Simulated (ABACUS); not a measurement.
# NaLaMnMoO6 (P2_1) in ABACUS: further runs, part 2 of 3

ABACUS 3.10.1. The steps go on from the part before.

### 3 Single point, PBE, collinear spin, ferromagnetic start (cell strained by -0.03 along c)

The input, run_abacus.py:

```python
"""ABACUS run from a structure file: ASE reads it, the script writes STRU, KPT and INPUT."""
import re
import subprocess
from ase.io import read
from ase.units import Bohr

atoms = read("NaLaMnMoO6.xyz")
atoms = atoms[(-atoms.numbers).argsort(kind="stable")]  # ABACUS lists atoms element by element
pseudo = {'La': 'La.upf', 'Mo': 'Mo.upf', 'Mn': 'Mn.upf', 'Na': 'Na.upf', 'O': 'O.upf'}
orbital = {'La': 'La_confined-atom_8au_3s2p2d1f.orb', 'Mo': 'Mo_confined-atom_7au_3s2p2d1f.orb', 'Mn': 'Mn_confined-atom_7au_3s2p2d1f.orb', 'Na': 'Na_confined-atom_9au_3s2p1d.orb', 'O': 'O_confined-atom_6au_2s2p1d.orb'}
magmoms = [0.0, 0.0, 1.0, 1.0, 4.0, 4.0, 0.0, 0.0, 0.0, 0.0, 0.0, 0.0, 0.0, 0.0, 0.0, 0.0, 0.0, 0.0, 0.0, 0.0]
kmesh = [4, 4, 3]
params = {
    'suffix': 'NaLaMnMoO6',
    'calculation': 'scf',
    'basis_type': 'lcao',
    'pseudo_dir': './',
    'orbital_dir': './',
    'symmetry': 1,
    'dft_functional': 'pbe',
    'ecutwfc': 111,
    'pseudo_rcut': 7,
    'nspin': 2,
    'nbands': 107,
    'ks_solver': 'genelpa',
    'smearing_method': 'fd',
    'smearing_sigma': 0.00367493,
    'scf_thr': 1e-07,
    'scf_nmax': 100,
    'mixing_type': 'broyden',
    'mixing_beta': 0.4,
    'cal_force': 1,
    'cal_stress': 1,
    'out_mul': 1,
}

symbols = atoms.get_chemical_symbols()
elements = list(dict.fromkeys(symbols))
lines = ["ATOMIC_SPECIES"] + [f"{e} {atoms.get_masses()[symbols.index(e)]:.4f} {pseudo[e]}" for e in elements]
if orbital:
    lines += ["", "NUMERICAL_ORBITAL"] + [orbital[e] for e in elements]
lines += ["", "LATTICE_CONSTANT", f"{1 / Bohr:.10f}", "", "LATTICE_VECTORS"]
lines += [" ".join(f"{x:.10f}" for x in v) for v in atoms.cell]
lines += ["", "ATOMIC_POSITIONS", "Direct"]
for e in elements:
    lines += ["", e, "0.0", str(symbols.count(e))]
    for i, p in enumerate(atoms.get_scaled_positions(wrap=False)):
        if symbols[i] == e:
            mag = "" if magmoms is None else " mag " + " ".join(str(x) for x in (magmoms[i] if isinstance(magmoms[i], list) else [magmoms[i]]))
            lines.append(" ".join(f"{x:.10f}" for x in p) + " 1 1 1" + mag)
open("STRU", "w").write("\n".join(lines) + "\n")
open("KPT", "w").write("K_POINTS\n0\nGamma\n%d %d %d 0 0 0\n" % tuple(kmesh))
open("INPUT", "w").write("INPUT_PARAMETERS\n" + "".join(f"{k:<20s}{v}\n" for k, v in params.items()))

done = subprocess.run(['mpirun', '-np', '8', 'abacus'])
if done.returncode:
    raise SystemExit(done.returncode)
log = open("OUT.NaLaMnMoO6/running_scf.log").read()
print("final energy (eV):", re.findall(r"FINAL_ETOT_IS (\S+)", log))
```

The input, NaLaMnMoO6.xyz:

```xyz
20
Lattice="5.5573398819 0.0000000000 0.0018208389 0.0000000000 5.5979400000 0.0000000000 -0.0610130000 0.0000000000 7.7838814000" Properties=species:S:1:pos:R:3 pbc="T T T"
Na     4.1379893685      2.8869696168      3.8873907250
Na     1.3583375134      0.0879996168      3.8983115139
La     1.3680953888      5.3682005424      7.7794457834
La     4.1282314931      2.5692305424      0.0062564555
Mn     1.3607627696      2.7296675028      1.9936694773
Mn     4.1355641123      5.5286375028      5.7920327616
Mo     4.1825420197      5.5792428804      2.1100292789
Mo     1.3137848622      2.7802728804      5.6756729600
O      3.7121012215      5.4764647020      3.8200761155
O      0.1721442384      4.5352830498      2.1582209019
O      5.1708439966      1.6183644540      2.1832104089
O      2.6451982015      1.1736641004      1.5515755230
O      3.0128871644      4.1180126022      1.5639167200
O      4.6099077015      0.1017705492      0.0320233102
O      1.7842256604      2.6774947020      3.9656261234
O      5.3241826435      1.7363130498      5.6274813370
O      0.3254828853      4.4173344540      5.6024918300
O      2.8511286804      3.9726341004      6.2341267159
O      2.4834397175      1.3190426022      6.2217855189
O      0.8864191804      2.9007405492      7.7536789287
```

Potentials or basis: PseudoDojo NC SR 0.4.1 PBE standard, DZP LCAO (the cutoffs set its grid).

Launch:

```bash
> OMP_NUM_THREADS=1 python run_abacus.py > log
```

Wall time 78 s (8 MPI ranks of Intel Xeon 6975P-C (Granite Rapids), shared host); peak memory 3.3 GiB.

It converged, with:

- Free energy: -19568.9288 eV
- Pressure: 6.9 GPa
- Largest force: 1.820 eV/Å
- Band gap on the k mesh: 0.06 eV, indirect (least direct gap 0.11 eV)
- Net moment: 9.92 μB per cell
- Absolute moment: 10.00 μB per cell
- Site moments: La -0.02; Mo +0.40; Mn +4.49; Na -0.00; O -0.01, +0.02, +0.01, +0.04 μB
- Mulliken charges: La +1.67; Mo +0.70; Mn +0.50; Na +0.83; O -0.44, -0.58, -0.60, -0.68, -0.66, -0.72, -0.67 e

Forces on the atoms (eV/Å):
```
La  -0.064  0.100  0.007
La   0.064  0.100 -0.007
Mo   0.397  0.136 -1.626
Mo  -0.397  0.136  1.626
Mn  -0.102  0.023 -0.167
Mn   0.102  0.023  0.167
Na  -0.008  0.038  0.015
Na   0.008  0.038 -0.015
O   -0.592 -0.095  1.719
O    0.304 -0.276  0.226
O    0.210  0.229  0.231
O   -0.074  0.132  0.222
O   -0.241 -0.196  0.164
O   -0.189 -0.091 -0.256
O    0.592 -0.095 -1.719
O   -0.304 -0.276 -0.226
O   -0.210  0.229 -0.231
O    0.074  0.132 -0.222
O    0.241 -0.196 -0.164
O    0.189 -0.091  0.256
```

Stress tensor (GPa, compression positive):
```
 5.15  0.00 -0.68
 0.00  4.66  0.00
-0.68  0.00 10.83
```

Levels at points of the mesh, in eV from the valence-band top:
Spin up:
| k point | band 87 | band 88 | band 89 | band 90 | band 91 | band 92 | band 93 | band 94 |
| --- | --- | --- | --- | --- | --- | --- | --- | --- |
| (0.00, 0.00, 0.00) | -1.18 | -1.12 | -0.89 | -0.35 | 0.52 | 0.77 | 0.87 | 0.89 |
| (0.50, 0.00, 0.00) | -0.68 | -0.59 | -0.54 | -0.34 | 0.45 | 0.59 | 0.70 | 1.11 |
| (0.00, 0.50, 0.00) | -0.66 | -0.66 | -0.37 | -0.37 | 0.54 | 0.54 | 0.82 | 0.82 |
| (0.50, 0.50, 0.00) | -0.97 | -0.97 | -0.50 | -0.50 | 0.66 | 0.66 | 0.78 | 0.78 |
Spin down:
```
           k point  band 76  band 77  band 78  band 79  band 80  band 81  band 82  band 83  band 84  band 85
(0.00, 0.00, 0.00)    -2.78    -2.74    -2.55    -2.54    -2.54     0.06     0.19     0.26     0.30     1.04
(0.50, 0.00, 0.00)    -2.94    -2.91    -2.73    -2.56    -2.37     0.44     0.46     0.62     0.72     0.79
(0.00, 0.50, 0.00)    -3.01    -2.95    -2.95    -2.55    -2.55     0.56     0.56     0.73     0.73     0.85
(0.50, 0.50, 0.00)    -3.02    -2.86    -2.86    -2.49    -2.49     0.24     0.24     0.84     0.84     1.13
```

Caveat: the atomic orbitals were generated for these runs and aren't a published set; Mulliken charges move with the basis; spin-orbit coupling is left out, which moves the levels of the heavy elements; an odd mesh through Γ misses points on the zone boundary, where band edges often lie; the basis of atomic orbitals isn't converged, which shifts pressures, moduli and gaps; only a ferromagnetic start was run, and an antiferromagnetic order may lie lower in energy; forces of over 1 eV/Å show positions far from the minimum, so gaps and moduli don't describe the material at rest.

### 4 Single point, PBE, collinear spin, ferromagnetic start

run_abacus.py is that of step 3.

The input, NaLaMnMoO6.xyz:

```xyz
20
Lattice="5.5573500000 0.0000000000 0.0005300000 0.0000000000 5.5979400000 0.0000000000 -0.0629000000 0.0000000000 8.0246200000" Properties=species:S:1:pos:R:3 pbc="T T T"
Na     4.1370548920      2.8869696168      4.0066088312
Na     1.3573951080      0.0879996168      4.0185411688
La     1.3662121795      5.3682005424      8.0197007789
La     4.1282378205      2.5692305424      0.0054492211
Mn     1.3602820715      2.7296675028      2.0549957085
Mn     4.1341679285      5.5286375028      5.9701542915
Mo     4.1820384765      5.5792428804      2.1742700207
Mo     1.3124115235      2.7802728804      5.8508799793
O      3.7111822535      5.4764647020      3.9373156937
O      0.1716213930      4.5352830498      2.2249241718
O      5.1703245915      1.6183644540      2.2494747721
O      2.6448271115      1.1736641004      1.5989182265
O      3.0125137815      4.1180126022      1.6115519553
O      4.6099086980      0.1017705492      0.0318961772
O      1.7832677465      2.6774947020      4.0878343063
O      5.3228286070      1.7363130498      5.8002258282
O      0.3241254085      4.4173344540      5.7756752279
O      2.8496228885      3.9726341004      6.4262317735
O      2.4819362185      1.3190426022      6.4135980447
O      0.8845413020      2.9007405492      7.9932538228
```

Potentials or basis: PseudoDojo NC SR 0.4.1 PBE standard, DZP LCAO (the cutoffs set its grid).

Launch:

```bash
> OMP_NUM_THREADS=1 python run_abacus.py > log
```

running log:

```text
ABACUS v3.10.1

               Atomic-orbital Based Ab-initio Computation at UStc

 ------------------------------------------------------------------------------------

 READING GENERAL INFORMATION
                           global_out_dir = OUT.NaLaMnMoO6/
                           global_in_card = INPUT
                               pseudo_dir = ./
                              orbital_dir = ./
                                    DSIZE = 8
                                    GSIZE = 1

 READING UNITCELL INFORMATION
                                    ntype = 5
                  lattice constant (Bohr) = 1.88973
              lattice constant (Angstrom) = 1

 READING ATOM TYPE 1
                               atom label = La
                      L=0, number of zeta = 3
                      L=1, number of zeta = 2
                      L=2, number of zeta = 2
                      L=3, number of zeta = 1
             number of atom for this type = 2
               magnetization of element 1 = 0

 READING ATOM TYPE 2
                               atom label = Mo
                      L=0, number of zeta = 3
                      L=1, number of zeta = 2
                      L=2, number of zeta = 2
                      L=3, number of zeta = 1
             number of atom for this type = 2
               magnetization of element 2 = 1

 READING ATOM TYPE 3
                               atom label = Mn
                      L=0, number of zeta = 3
                      L=1, number of zeta = 2
                      L=2, number of zeta = 2
                      L=3, number of zeta = 1
             number of atom for this type = 2
               magnetization of element 3 = 4

 READING ATOM TYPE 4
                               atom label = Na
                      L=0, number of zeta = 3
                      L=1, number of zeta = 2
                      L=2, number of zeta = 1
             number of atom for this type = 2
               magnetization of element 4 = 0

 READING ATOM TYPE 5
                               atom label = O
                      L=0, number of zeta = 2
                      L=1, number of zeta = 2
                      L=2, number of zeta = 1
             number of atom for this type = 12
               magnetization of element 5 = 0

                        TOTAL ATOM NUMBER = 20
DIRECT COORDINATES
    atom                   x                   y                   z     mag                  vx                  vy                  vz
taud_La1            0.2571500000        0.9589600000        0.9993700000  0.0000        0.0000000000        0.0000000000        0.0000000000
taud_La2            0.7428500000        0.4589600000        0.0006300000  0.0000        0.0000000000        0.0000000000        0.0000000000
taud_Mo1            0.7555900000        0.9966600000        0.2709000000  1.0000        0.0000000000        0.0000000000        0.0000000000
taud_Mo2            0.2444100000        0.4966600000        0.7291000000  1.0000        0.0000000000        0.0000000000        0.0000000000
taud_Mn1            0.2476700000        0.4876200000        0.2560700000  4.0000        0.0000000000        0.0000000000        0.0000000000
taud_Mn2            0.7523300000        0.9876200000        0.7439300000  4.0000        0.0000000000        0.0000000000        0.0000000000
taud_Na1            0.7500800000        0.5157200000        0.4992400000  0.0000        0.0000000000        0.0000000000        0.0000000000
taud_Na2            0.2499200000        0.0157200000        0.5007600000  0.0000        0.0000000000        0.0000000000        0.0000000000
[... 285 lines left out ...]
 SET NONLOCAL PSEUDOPOTENTIAL PROJECTORS
 SET NONLOCAL PSEUDOPOTENTIAL PROJECTORS
 SET NONLOCAL PSEUDOPOTENTIAL PROJECTORS
 SET NONLOCAL PSEUDOPOTENTIAL PROJECTORS
 SET NONLOCAL PSEUDOPOTENTIAL PROJECTORS
 max number of nonlocal projetors among all species is 8

 -------------------------------------------
 SELF-CONSISTENT
 -------------------------------------------

 SETUP SEARCHING RADIUS FOR PROGRAM TO SEARCH ADJACENT ATOMS
                  longest orb rcut (Bohr) = 9
   longest nonlocal projector rcut (Bohr) = 2.14
                     search radius (Bohr) = 22.3
              searching radius is (Bohr)) = 22.3
         searching radius unit is (Bohr)) = 1.89
                         PeriodicBoundary = 1
                        Radius(unit:lat0) = 11.8
                                   glayer = [ 4, 4, 3 ]
                             glayer_minus = [ 3, 3, 2 ]

Find the coordinate range of the input atom(unit:lat0).
                                  min_tau = [ -16.6, -16.7, -16 ]
                                  max_tau = [ 22.1, 22.4, 24.1 ]
                                BoxNumber = [ 7, 7, 5 ]

 SETUP EXTENDED REAL SPACE GRID FOR GRID INTEGRATION
                          real space grid = [ 72, 72, 108 ]
                 big cell numbers in grid = [ 18, 18, 54 ]
             meshcell numbers in big cell = [ 4, 4, 2 ]
                        extended fft grid = [ 16, 16, 33 ]
                dimension of extened grid = [ 51, 51, 121 ]
                            UnitCellTotal = 27
              Atom number in sub-FFT-grid = 20
    Local orbitals number in sub-FFT-grid = 340
                                ParaV.nnr = 120035

                                 init_chg = atomic

 LCAO ALGORITHM --------------- ION=   1  ELEC=   1--------------------------------
          total magnetism (Bohr mag/cell) = 10
       absolute magnetism (Bohr mag/cell) = 10.0018
                        nelec for spin up = 90
                      nelec for spin down = 80
[... 286 lines left out ...]
 Density error is 3.70468427633e-08
----------------------------------------------------------
     Energy           Rydberg                 eV
----------------------------------------------------------
 E_KohnSham     -1438.3094442506     -19569.2039290216
 E_KS(sigma->0) -1438.3093046090     -19569.2020291000
 E_Harris       -1438.3094439089     -19569.2039243720
 E_band         -96.5194357297       -1313.2142936692
 E_one_elec     -562.4368970059      -7652.3465647194
 E_Hartree      373.3512211872       5079.7039634040
 E_xc           -276.2944293645      -3759.1785650154
 E_Ewald        -972.9290597842      -13237.3789628474
 E_entropy(-TS) -0.0002792832        -0.0037998434
 E_descf        0.0000000000         0.0000000000
 E_exx          0.0000000000         0.0000000000
 E_Fermi        0.8178997226         11.1280966199
----------------------------------------------------------

 charge density convergence is achieved
 final etot is -19569.203929 eV
 EFERMI = 11.12809662 eV

 STATE ENERGY(eV) AND OCCUPATIONS    NSPIN == 2
SPIN UP :
 1/21 kpoint (Cartesian) = 0.0000 0.0000 0.0000 (4157 pws)
       1       -70.2123      0.0208333
       2       -70.2123      0.0208333
       3       -52.7560      0.0208333
       4       -52.7557      0.0208333
       5       -40.7209      0.0208333
       6       -40.7203      0.0208333
[... 644 lines left out ...]
     106        14.2860    1.55182e-29
     107        14.2994    1.18650e-29

[... levels at 36 further k points ...]

-------------------------------------------------
 Total Magnetism (uB)
-------------------------------------------------
                        La1        -0.0187187190
                        La2        -0.0184583559
                        Mo1         0.4058606438
                        Mo2         0.4037077966
                        Mn1         4.5299268959
                        Mn2         4.5291722009
[... 9 lines left out ...]
                         O8         0.0128277041
[... 6 lines left out ...]
 correction force for each atom along direction 1 is -0.000117449
 correction force for each atom along direction 2 is -2.69849e-05
 correction force for each atom along direction 3 is 2.19047e-05
------------------------------------------------------------------------------------------
 TOTAL-FORCE (eV/Angstrom)
------------------------------------------------------------------------------------------
                       La1         0.0052802038         0.0520461488        -0.0014479240
                       La2        -0.0052802038         0.0520461488         0.0014479240
                       Mo1        -0.0641735256         0.0829115203        -0.2776191330
                       Mo2         0.0641735256         0.0829115203         0.2776191330
                       Mn1         0.0041904919         0.0217510606        -0.0279256337
                       Mn2        -0.0041904919         0.0217510606         0.0279256337
[... 9 lines left out ...]
                        O8        -0.1705387993        -0.1472378726        -0.0479338350
                        O9        -0.0884027491         0.1052322894        -0.0525222926
                       O10         0.0138097903         0.0498554004        -0.0891396060
                       O11         0.0994375633        -0.0865294427        -0.0772629125
                       O12         0.1176996091        -0.0614527240         0.0052864076
------------------------------------------------------------------------------------------

----------------------------------------------------------------
 TOTAL-STRESS (KBAR)
----------------------------------------------------------------
        14.5257500646         0.0000000000        -0.4379791210
         0.0000000000        12.2313537989         0.0000000000
        -0.4379791210         0.0000000000        13.4171204941
----------------------------------------------------------------
 TOTAL-PRESSURE: 13.391408 KBAR

 --------------------------------------------
 !FINAL_ETOT_IS -19569.2039290216489462 eV
 --------------------------------------------
```

Run time: 72 s. Hardware: 8 MPI ranks of Intel Xeon 6975P-C (Granite Rapids), shared host; peak memory 3.2 GiB.

Results:

```yaml
Free_energy: -19569.2039 eV
Pressure: 1.3 GPa
Largest_force: 0.297 eV/Å
Band_gap_on_the_k_mesh: 0.25 eV, indirect (least direct gap 0.29 eV)
Net_moment: 9.98 μB per cell
Absolute_moment: 10.06 μB per cell
Site_moments: La -0.02; Mo +0.41, +0.40; Mn +4.53; Na -0.00; O -0.01, +0.01, +0.04, -0.00, +0.00 μB
Mulliken_charges: La +1.68, +1.67; Mo +0.74; Mn +0.55; Na +0.81, +0.82; O -0.50, -0.57, -0.59, -0.69, -0.66, -0.77, -0.67 e
```

Forces on the atoms (eV/Å):
```
La   0.005  0.052 -0.001
La  -0.005  0.052  0.001
Mo  -0.064  0.083 -0.278
Mo   0.064  0.083  0.278
Mn   0.004  0.022 -0.028
Mn  -0.004  0.022  0.028
Na   0.008  0.004  0.007
Na  -0.008  0.004 -0.007
O   -0.075 -0.021  0.258
O    0.171 -0.147  0.048
O    0.088  0.105  0.053
O   -0.014  0.050  0.089
O   -0.099 -0.087  0.077
O   -0.118 -0.061 -0.005
O    0.075 -0.021 -0.258
O   -0.171 -0.147 -0.048
O   -0.088  0.105 -0.053
O    0.014  0.050 -0.089
O    0.099 -0.087 -0.077
O    0.118 -0.061  0.005
```

Levels at points of the mesh, in eV from the valence-band top:
Spin up:
| k point | band 86 | band 87 | band 88 | band 89 | band 90 | band 91 | band 92 | band 93 | band 94 | band 95 |
| --- | --- | --- | --- | --- | --- | --- | --- | --- | --- | --- |
| (0.00, 0.00, 0.00) | -1.55 | -1.00 | -0.98 | -0.79 | -0.34 | 0.66 | 0.92 | 0.92 | 0.97 | 1.01 |
| (0.50, 0.00, 0.00) | -1.62 | -0.62 | -0.45 | -0.39 | -0.32 | 0.54 | 0.73 | 0.75 | 1.13 | 1.22 |
| (0.00, 0.50, 0.00) | -1.67 | -0.57 | -0.57 | -0.27 | -0.27 | 0.68 | 0.68 | 0.86 | 0.86 | 1.25 |
| (0.50, 0.50, 0.00) | -1.52 | -0.86 | -0.86 | -0.36 | -0.36 | 0.78 | 0.78 | 0.85 | 0.85 | 1.14 |
Spin down:
```csv
k point,band 78,band 79,band 80,band 81,band 82,band 83
"(0.00, 0.00, 0.00)",-2.31,-2.31,-2.29,0.25,0.37,0.44
"(0.50, 0.00, 0.00)",-2.50,-2.32,-2.13,0.59,0.60,0.79
"(0.00, 0.50, 0.00)",-2.68,-2.33,-2.33,0.68,0.68,0.89
"(0.50, 0.50, 0.00)",-2.64,-2.26,-2.26,0.40,0.40,1.02
```

Caveat: the atomic orbitals were generated for these runs and aren't a published set; Mulliken charges move with the basis; spin-orbit coupling is left out, which moves the levels of the heavy elements; an odd mesh through Γ misses points on the zone boundary, where band edges often lie; the basis of atomic orbitals isn't converged, which shifts pressures, moduli and gaps; only a ferromagnetic start was run, and an antiferromagnetic order may lie lower in energy.

(Continued in part 3 of 3.)
